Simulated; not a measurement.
Debugging a test of scalar relativity of BrF (charge +1) (the DFT code, driven from Python).

Run as a notebook:

In [1]:
```python
import dft as az
import numpy as np
```

In [2]:
```python
geometry_ang = [
    ("Br", [0.0, 0.0, 0.0]),
]
system = az.Crystal.molecule()
for symbol, xyz in geometry_ang:
    system = system.atom(symbol, xyz)
```

In [3]:
```python
model = (
    system.calculation()
    .functional("B3LYP")
    .charge(1)
    .spin("collinear", total=1)
    .forces()
)
# a set contracted for a scalar-relativistic Hamiltonian goes with the relativistic run
sets = {"none": "cc-pVTZ", "scalar": "cc-pVTZ-DK"}
found = {kind: model.basis(gaussian=basis).pseudopotentials(relativity=kind).run().report for kind, basis in sets.items()}
for kind, each in found.items():
    dipole = 4.803205 * np.linalg.norm(each["charge_distribution"]["dipole_moment_e_ang"])
    print(f"{kind:7s} E = {each['free_energy_ev']:.4f} eV  dipole {dipole:.3f} D  largest force component {np.abs(each['forces_ev_ang']).max():.4f} eV/A")
print(f"relativity lowers the total energy by {found['none']['free_energy_ev'] - found['scalar']['free_energy_ev']:.3f} eV")
```
```text
Traceback (most recent call last):
  File "<cell 3>", line 10, in <module>
    found = {kind: model.basis(gaussian=basis).pseudopotentials(relativity=kind).run().report for kind, basis in sets.items()}
                   ~~~~~~~~~~~~~~~~~~~~~~~~~~~~~~~~~~~~~~~~~~~~~~~~~~~~~~~~~~~~~~~~~^^
  ...
dft.GaussianBasisError: a molecule whose nuclei and cores have a total charge of 35 cannot have a net charge of 1 together with 1 unpaired electrons
```

Find the fault and give the corrected session.

The fault: an atom is missing. Mended:

```diff
--- before
+++ after
@@
     ("Br", [0.0, 0.0, 0.0]),
+    ("F", [0.0, 0.0, 1.83]),
 ]
```

The cells in order, each with its output:

(earlier cells as before)

In [2]:
```python
geometry_ang = [
    ("Br", [0.0, 0.0, 0.0]),
    ("F", [0.0, 0.0, 1.83]),
]
system = az.Crystal.molecule()
for symbol, xyz in geometry_ang:
    system = system.atom(symbol, xyz)
```

In [3]:
```python
model = (
    system.calculation()
    .functional("B3LYP")
    .charge(1)
    .spin("collinear", total=1)
    .forces()
)
# a set contracted for a scalar-relativistic Hamiltonian goes with the relativistic run
sets = {"none": "cc-pVTZ", "scalar": "cc-pVTZ-DK"}
found = {kind: model.basis(gaussian=basis).pseudopotentials(relativity=kind).run().report for kind, basis in sets.items()}
for kind, each in found.items():
    dipole = 4.803205 * np.linalg.norm(each["charge_distribution"]["dipole_moment_e_ang"])
    print(f"{kind:7s} E = {each['free_energy_ev']:.4f} eV  dipole {dipole:.3f} D  largest force component {np.abs(each['forces_ev_ang']).max():.4f} eV/A")
print(f"relativity lowers the total energy by {found['none']['free_energy_ev'] - found['scalar']['free_energy_ev']:.3f} eV")
```
```text
none    E = -72752.5069 eV  dipole 1.859 D  largest force component 3.3266 eV/A
scalar  E = -73628.0917 eV  dipole 1.896 D  largest force component 3.2976 eV/A
relativity lowers the total energy by 875.585 eV
```

Reading the output:
- Total energies depend on the basis set; only differences at equal settings carry meaning.
- The geometry is a force-field or estimated start, not a minimum of this method. The basis set changes with the Hamiltonian (a set recontracted for scalar relativity), and most of the change in the total lies in the cores.
- The run takes the species as open-shell (spin multiplicity 2), which needn't be its ground state.
- An ion's dipole depends on the origin; the program takes it about the centre of nuclear charge.
- b3lyp holds the VWN-RPA fit, as in Gaussian; the form of ORCA and Turbomole is b3lyp5.
- The spin state was assumed, and another may lie lower.
- Hardware and time: 7.4 s on 1 thread of Arm Neoverse V1 (shared host), peak memory 0.21 GiB.
